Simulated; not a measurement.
# Ga46Na2N48: the cost of one run

All numbers are computed with an electronic-structure code (PAW, plane waves).

## 1. The system as built

96 atoms (46 Ga, 2 Na, 48 N); a = 9.548 Å, b = 11.025 Å, c = 10.371 Å, α = 90.00°, β = 90.00°, γ = 90.00°. All atoms were shaken off their sites by about 0.02 Å along each axis; atoms next to an added one may be pushed further to make room. Defect site 1: (0.500, 0.417, 0.500). Defect site 2: (0.500, 0.083, 0.250).

Plan of the steps: (2) PBEsol relaxation at the single k point (¼, ¼, ¼), on 1 × NVIDIA H100 80GB HBM3 with 4 threads of AMD EPYC 7R13; (3) HSE06 single point at the single k point (¼, ¼, ¼), on 1 × NVIDIA H100 80GB HBM3 with 4 threads of AMD EPYC 7R13.

## 2. Relaxation of the positions (PBEsol)

The input, in.yaml:

```yaml
crystal:
  lattice:
    - [9.548238, 0.000000, 0.000000]
    - [0.000000, 11.025355, 0.000000]
    - [0.000000, 0.000000, 10.371236]
  atoms:
    - { symbol: Ga, position: [0.166502, 0.084429, 0.249973] }
    - { symbol: Ga, position: [0.166276, 0.082321, 0.750517] }
    - { symbol: Ga, position: [0.001026, 0.331140, 0.246113] }
    - { symbol: Ga, position: [0.999762, 0.333040, 0.750489] }
    - { symbol: Ga, position: [0.499971, 0.083766, 0.749849] }
    - { symbol: Ga, position: [0.332811, 0.332530, 0.250051] }
    - { symbol: Ga, position: [0.335483, 0.335175, 0.749442] }
    - { symbol: Ga, position: [0.164740, 0.582202, 0.250445] }
    - { symbol: Ga, position: [0.164920, 0.583328, 0.749406] }
    - { symbol: Ga, position: [0.002074, 0.835484, 0.247112] }
    - { symbol: Ga, position: [0.998240, 0.833537, 0.750440] }
    - { symbol: Ga, position: [0.834905, 0.083197, 0.249384] }
    - { symbol: Ga, position: [0.835783, 0.084487, 0.750933] }
    - { symbol: Ga, position: [0.667580, 0.332933, 0.247498] }
    - { symbol: Ga, position: [0.665582, 0.330282, 0.750437] }
    - { symbol: Ga, position: [0.499894, 0.583001, 0.251030] }
    - { symbol: Ga, position: [0.493893, 0.582808, 0.752084] }
    - { symbol: Ga, position: [0.331138, 0.832533, 0.250797] }
    - { symbol: Ga, position: [0.332830, 0.832876, 0.748491] }
    - { symbol: Ga, position: [0.831952, 0.583662, 0.244183] }
    - { symbol: Ga, position: [0.828715, 0.585137, 0.750200] }
    - { symbol: Ga, position: [0.669657, 0.836493, 0.250819] }
    - { symbol: Ga, position: [0.666072, 0.833753, 0.751422] }
    - { symbol: Ga, position: [0.000722, 0.163633, 0.501626] }
    - { symbol: Ga, position: [0.003349, 0.163929, 0.999403] }
    - { symbol: Ga, position: [0.333922, 0.165106, 0.500185] }
    - { symbol: Ga, position: [0.336373, 0.166812, 0.996711] }
    - { symbol: Ga, position: [0.165067, 0.422213, 0.500776] }
    - { symbol: Ga, position: [0.168855, 0.416535, 0.997474] }
    - { symbol: Ga, position: [0.999686, 0.668809, 0.500255] }
    - { symbol: Ga, position: [0.000705, 0.666739, 0.996905] }
    - { symbol: Ga, position: [0.667804, 0.165347, 0.502172] }
    - { symbol: Ga, position: [0.667794, 0.167005, 0.998698] }
    - { symbol: Ga, position: [0.502387, 0.418373, 0.997944] }
    - { symbol: Ga, position: [0.333924, 0.667573, 0.501994] }
    - { symbol: Ga, position: [0.335471, 0.665444, 0.001256] }
    - { symbol: Ga, position: [0.169676, 0.917580, 0.500646] }
    - { symbol: Ga, position: [0.163786, 0.920165, 0.001564] }
    - { symbol: Ga, position: [0.834578, 0.417981, 0.499097] }
    - { symbol: Ga, position: [0.835530, 0.417061, 0.999562] }
    - { symbol: Ga, position: [0.666332, 0.667719, 0.500713] }
    - { symbol: Ga, position: [0.664803, 0.664797, 0.001330] }
    - { symbol: Ga, position: [0.497264, 0.919107, 0.499353] }
    - { symbol: Ga, position: [0.494881, 0.916404, 0.999664] }
    - { symbol: Ga, position: [0.827369, 0.915018, 0.498649] }
    - { symbol: Ga, position: [0.831170, 0.915164, 0.000073] }
    - { symbol: Na, position: [0.498871, 0.085478, 0.251618] }
    - { symbol: Na, position: [0.503608, 0.417177, 0.504694] }
    - { symbol: N, position: [0.000233, 0.167518, 0.189900] }
    - { symbol: N, position: [0.000048, 0.169234, 0.688424] }
    - { symbol: N, position: [0.334753, 0.164673, 0.187225] }
    - { symbol: N, position: [0.333509, 0.167748, 0.688244] }
    - { symbol: N, position: [0.170203, 0.417239, 0.187255] }
    - { symbol: N, position: [0.167929, 0.417500, 0.689492] }
    - { symbol: N, position: [0.001347, 0.670005, 0.185792] }
    - { symbol: N, position: [0.001415, 0.669724, 0.689065] }
    - { symbol: N, position: [0.662864, 0.169531, 0.189763] }
    - { symbol: N, position: [0.669637, 0.169016, 0.688752] }
    - { symbol: N, position: [0.502696, 0.415512, 0.186969] }
    - { symbol: N, position: [0.498137, 0.414638, 0.690272] }
    - { symbol: N, position: [0.335050, 0.668263, 0.186819] }
    - { symbol: N, position: [0.337456, 0.665537, 0.683016] }
    - { symbol: N, position: [0.166726, 0.916037, 0.188596] }
    - { symbol: N, position: [0.164118, 0.915207, 0.689284] }
    - { symbol: N, position: [0.833675, 0.415369, 0.188669] }
    - { symbol: N, position: [0.837564, 0.417745, 0.685144] }
    - { symbol: N, position: [0.666889, 0.668660, 0.190869] }
    - { symbol: N, position: [0.662762, 0.664986, 0.688806] }
    - { symbol: N, position: [0.498715, 0.915410, 0.188395] }
    - { symbol: N, position: [0.501303, 0.914492, 0.690538] }
    - { symbol: N, position: [0.835517, 0.918579, 0.184796] }
    - { symbol: N, position: [0.831890, 0.919720, 0.688872] }
    - { symbol: N, position: [0.167189, 0.082903, 0.437485] }
    - { symbol: N, position: [0.165814, 0.087036, 0.937298] }
    - { symbol: N, position: [0.001934, 0.332627, 0.438213] }
    - { symbol: N, position: [0.000218, 0.329687, 0.938562] }
    - { symbol: N, position: [0.498543, 0.085057, 0.436658] }
    - { symbol: N, position: [0.498370, 0.083293, 0.940123] }
    - { symbol: N, position: [0.333933, 0.332581, 0.439857] }
    - { symbol: N, position: [0.335067, 0.334850, 0.938275] }
    - { symbol: N, position: [0.168135, 0.583884, 0.440390] }
    - { symbol: N, position: [0.164183, 0.583209, 0.941888] }
    - { symbol: N, position: [0.001200, 0.833877, 0.440350] }
    - { symbol: N, position: [0.001380, 0.834150, 0.941411] }
    - { symbol: N, position: [0.834892, 0.081010, 0.440489] }
    - { symbol: N, position: [0.832157, 0.082512, 0.937244] }
    - { symbol: N, position: [0.667372, 0.335668, 0.438423] }
    - { symbol: N, position: [0.663563, 0.333362, 0.935859] }
    - { symbol: N, position: [0.501497, 0.582470, 0.438110] }
    - { symbol: N, position: [0.498931, 0.584169, 0.940761] }
    - { symbol: N, position: [0.333168, 0.834136, 0.438620] }
    - { symbol: N, position: [0.334417, 0.833272, 0.936907] }
    - { symbol: N, position: [0.826967, 0.583236, 0.438832] }
    - { symbol: N, position: [0.833071, 0.585858, 0.940374] }
    - { symbol: N, position: [0.666110, 0.832741, 0.438638] }
    - { symbol: N, position: [0.665703, 0.836536, 0.938942] }
  symmetry: { detect: false }
kpoints:
  mp_grid: { grid: [1, 1, 1], shift: [0.25, 0.25, 0.25] }
hamiltonian:
  xc: pbesol
scf:
  occupations: { method: fermi_dirac, width: 0.01 }
relax:
  f_tol: 0.03
  max_steps: 80
  escape_saddle: false
  adjacent_minimum: "off"
output:
  forces: true
  eigenvalues: true
  populations: true
```

Started as:

```
$ dft run in.yaml --threads 4 --pin off --max-ram 42750MiB --runs-dir r --events-out ev --progress --plain --backend cuda --devices 0, --max-vram 37GiB
```

What time and memory should one allow on 1 × NVIDIA H100 80GB HBM3 with 4 threads of AMD EPYC 7R13, shared host?

About 13 s, with a peak of 1.6 GiB on the host.
